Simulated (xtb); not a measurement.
# C2H7AsOSi (SMILES C1C[AsH][SiH2]O1): GFN0-xTB

What is the vertical singlet–triplet gap of C2H7AsOSi at GFN0-xTB? 

The results are computed with xtb 6.7.1.

16 further runs of the same task are left out: 16 set aside as unsound or not needed.

**1. The system as given**

The species is C2H7AsOSi (12 atoms), meant as a singlet with charge 0. As SMILES, `C1C[AsH][SiH2]O1`. Geometry: a GFN2-xTB relaxation, a rough one for these elements and not checked as a minimum. This is one conformer, not always the lowest.

Bond lengths: C1–C2 1.525 Å, C2–As3 1.991 Å, As3–Si4 2.335 Å, C1–O5 1.395 Å, Si4–O5 1.632 Å, C1–H6 1.101 Å, C1–H7 1.097 Å, C2–H8 1.095 Å, C2–H9 1.093 Å, As3–H10 1.517 Å, Si4–H11 1.462 Å, Si4–H12 1.468 Å. Some angles: C1–C2–As3 109.8°, C2–C1–O5 111.4°, C2–As3–Si4 84.4°, As3–Si4–O5 98.1°, C1–O5–Si4 118.9°, C1–C2–H8 109.3°, C1–C2–H9 110.2°, As3–C2–H8 107.5°, As3–C2–H9 112.3°, C2–C1–H6 109.7°.

**2. Energy and gradient at GFN0-xTB**

Contents of .CHRG:

```
0
```

Contents of .UHF:

```
0
```

Contents of start.xyz:

```xyz
12
start
C     -0.92412     0.17097     0.70769
C      0.27959    -0.67428     1.11050
As     1.79889    -0.31813    -0.12536
Si     0.12328     0.14988    -1.68335
O     -1.15322     0.10678    -0.66697
H     -0.75541     1.21923     0.99830
H     -1.83592    -0.17692     1.20776
H      0.02346    -1.73531     1.02141
H      0.54081    -0.48419     2.15454
H      1.90150     1.14749     0.25252
H     -0.18455    -0.88350    -2.67087
H      0.18570     1.47798    -2.30618
```

The run is started by

```bash
$ xtb start.xyz --gfn0 --grad | tee xtb.out
```

Output:

```text
* xtb version 6.7.1
[...]
[WARNING] Please study the warnings concerning your input carefully
-1- prog_main_parseArguments: The use of '--gfn0' is discouraged, please use '--gfn 0' next time
########################################################################
[...]
          :  # basis functions                  46          :
[...]
          :  # electrons                        30          :
[...]
 Zeroth order Hamiltonian       ...        0 min,  0.000 sec (  9.870%)
[...]
         ::                     SUMMARY                     ::
         :::::::::::::::::::::::::::::::::::::::::::::::::::::
         :: total energy             -15.663617121956 Eh    ::
         :: gradient norm              0.031250488354 Eh/a0 ::
         :: HOMO-LUMO gap              4.057892097197 eV    ::
         ::.................................................::
         :: H0 energy                -15.722073055615 Eh    ::
         :: repulsion energy           0.145249984679 Eh    ::
         :: electrostat energy        -0.071054056645 Eh    ::
         :: -> Gsolv                   0.000000000000 Eh    ::
         ::    -> Gsasa                0.000000000000 Eh    ::
         ::    -> Gshift               0.000000000000 Eh    ::
         :: dispersion energy         -0.003706606299 Eh    ::
         :: short-range corr.         -0.012033388077 Eh    ::
         :: add. restraining           0.000000000000 Eh    ::
         :: total charge               0.000000000000 e     ::
         :::::::::::::::::::::::::::::::::::::::::::::::::::::
[...]
        15        2.0000           -0.3961223             -10.7790 (HOMO)
        16                         -0.2469975              -6.7211 (LUMO)
[...]
     #   Z          covCN         q      C6AA      α(0)
     1   6 C        3.878     0.168    20.037     6.443
     2   6 C        3.748    -0.258    28.831     7.750
     3  33 As       2.876    -0.086   239.437    28.117
     4  14 Si       3.680     0.564   135.318    21.510
     5   8 O        1.623    -0.535    23.495     6.556
     6   1 H        0.923     0.035     2.524     2.484
     7   1 H        0.924     0.051     2.304     2.374
     8   1 H        0.925     0.111     1.691     2.034
     9   1 H        0.924     0.091     1.869     2.138
    10   1 H        0.970     0.035     2.514     2.478
    11   1 H        0.919    -0.082     4.977     3.489
    12   1 H        0.917    -0.093     5.317     3.606
[...]
          | TOTAL ENERGY              -15.663617121956 Eh   |
          | GRADIENT NORM               0.031250488354 Eh/α |
          | HOMO-LUMO GAP               4.057892097197 eV   |
           -------------------------------------------------
[...]
```

Standard error:

```text
normal termination of xtb
```

It took 0.029 s on 1 thread of Intel Xeon Platinum 8488C (Sapphire Rapids), shared host.

**3. The triplet at the same level**

Contents of in.coord:

```
$coord angs
    -0.9241200     0.1709700     0.7076900  C
     0.2795900    -0.6742800     1.1105000  C
     1.7988900    -0.3181300    -0.1253600  As
     0.1232800     0.1498800    -1.6833500  Si
    -1.1532200     0.1067800    -0.6669700  O
    -0.7554100     1.2192300     0.9983000  H
    -1.8359200    -0.1769200     1.2077600  H
     0.0234600    -1.7353100     1.0214100  H
     0.5408100    -0.4841900     2.1545400  H
     1.9015000     1.1474900     0.2525200  H
    -0.1845500    -0.8835000    -2.6708700  H
     0.1857000     1.4779800    -2.3061800  H
$end
```

The run is started by

```bash
$ xtb in.coord --grad -c 0 -u 2 --json --gfn 0 > out.txt 2> xtb.err
```

Output:

```text
* xtb version 6.7.1
[...]
          :  # basis functions                  46          :
[...]
          :  # electrons                        30          :
[...]
 Zeroth order Hamiltonian       ...        0 min,  0.000 sec (  9.777%)
[...]
         ::                     SUMMARY                     ::
         :::::::::::::::::::::::::::::::::::::::::::::::::::::
         :: total energy             -15.514555801368 Eh    ::
         :: gradient norm              0.106610633272 Eh/a0 ::
         :: HOMO-LUMO gap              0.174886344443 eV    ::
         ::.................................................::
         :: H0 energy                -15.573011735027 Eh    ::
         :: repulsion energy           0.145249984679 Eh    ::
         :: electrostat energy        -0.071054056645 Eh    ::
         :: -> Gsolv                   0.000000000000 Eh    ::
         ::    -> Gsasa                0.000000000000 Eh    ::
         ::    -> Gshift               0.000000000000 Eh    ::
         :: dispersion energy         -0.003706606299 Eh    ::
         :: short-range corr.         -0.012033388077 Eh    ::
         :: add. restraining           0.000000000000 Eh    ::
         :: total charge               0.000000000000 e     ::
         :::::::::::::::::::::::::::::::::::::::::::::::::::::
[...]
        16        0.9672           -0.2469975              -6.7211 (HOMO)
        17        0.0328           -0.2405706              -6.5463 (LUMO)
[...]
     #   Z          covCN         q      C6AA      α(0)
     1   6 C        3.878     0.168    20.037     6.443
     2   6 C        3.748    -0.258    28.831     7.750
     3  33 As       2.876    -0.086   239.437    28.117
     4  14 Si       3.680     0.564   135.318    21.510
     5   8 O        1.623    -0.535    23.495     6.556
     6   1 H        0.923     0.035     2.524     2.484
     7   1 H        0.924     0.051     2.304     2.374
     8   1 H        0.925     0.111     1.691     2.034
     9   1 H        0.924     0.091     1.869     2.138
    10   1 H        0.970     0.035     2.514     2.478
    11   1 H        0.919    -0.082     4.977     3.489
    12   1 H        0.917    -0.093     5.317     3.606
[...]
          | TOTAL ENERGY              -15.514555801368 Eh   |
          | GRADIENT NORM               0.106610633272 Eh/α |
          | HOMO-LUMO GAP               0.174886344443 eV   |
           -------------------------------------------------
[...]
```

Standard error:

```text
normal termination of xtb
```

Run time: 0.03 s. Hardware: 1 thread of Intel Xeon Platinum 8488C (Sapphire Rapids), shared host.

**4. Results**

Level: GFN0-xTB.

| quantity | value |
| --- | --- |
| singlet: total energy | -15.66362 Eh |
| singlet: dipole moment | 0.68 D |
| singlet: HOMO energy | -10.78 eV |
| singlet: LUMO energy | -6.72 eV |
| singlet: HOMO–LUMO gap | 4.06 eV |
| singlet: dispersion energy | -9.73 kJ/mol |
| singlet: largest force on an atom | 0.947 eV/Å |
| singlet: mean polarisability (D4 model) | 89.0 bohr³ |
| triplet: total energy | -15.51456 Eh |
| triplet: dipole moment | 0.31 D |
| triplet: HOMO energy (partly filled) | -6.72 eV |
| triplet: LUMO energy | -6.55 eV |
| triplet: dispersion energy | -9.73 kJ/mol |
| triplet: largest force on an atom | 3.729 eV/Å |
| triplet: mean polarisability (D4 model) | 89.0 bohr³ |
| vertical energy of the triplet above the singlet | 4.056 eV |

What this shows: The method runs without spin polarisation, so open shells lack the exchange term that lowers high spin: such gaps come out too high and can have the wrong sign. The largest force (singlet) is 0.95 eV/Å: the shape isn't a stationary point for this species at this level. At this shape the triplet lies 4.06 eV (94 kcal/mol) above the singlet.
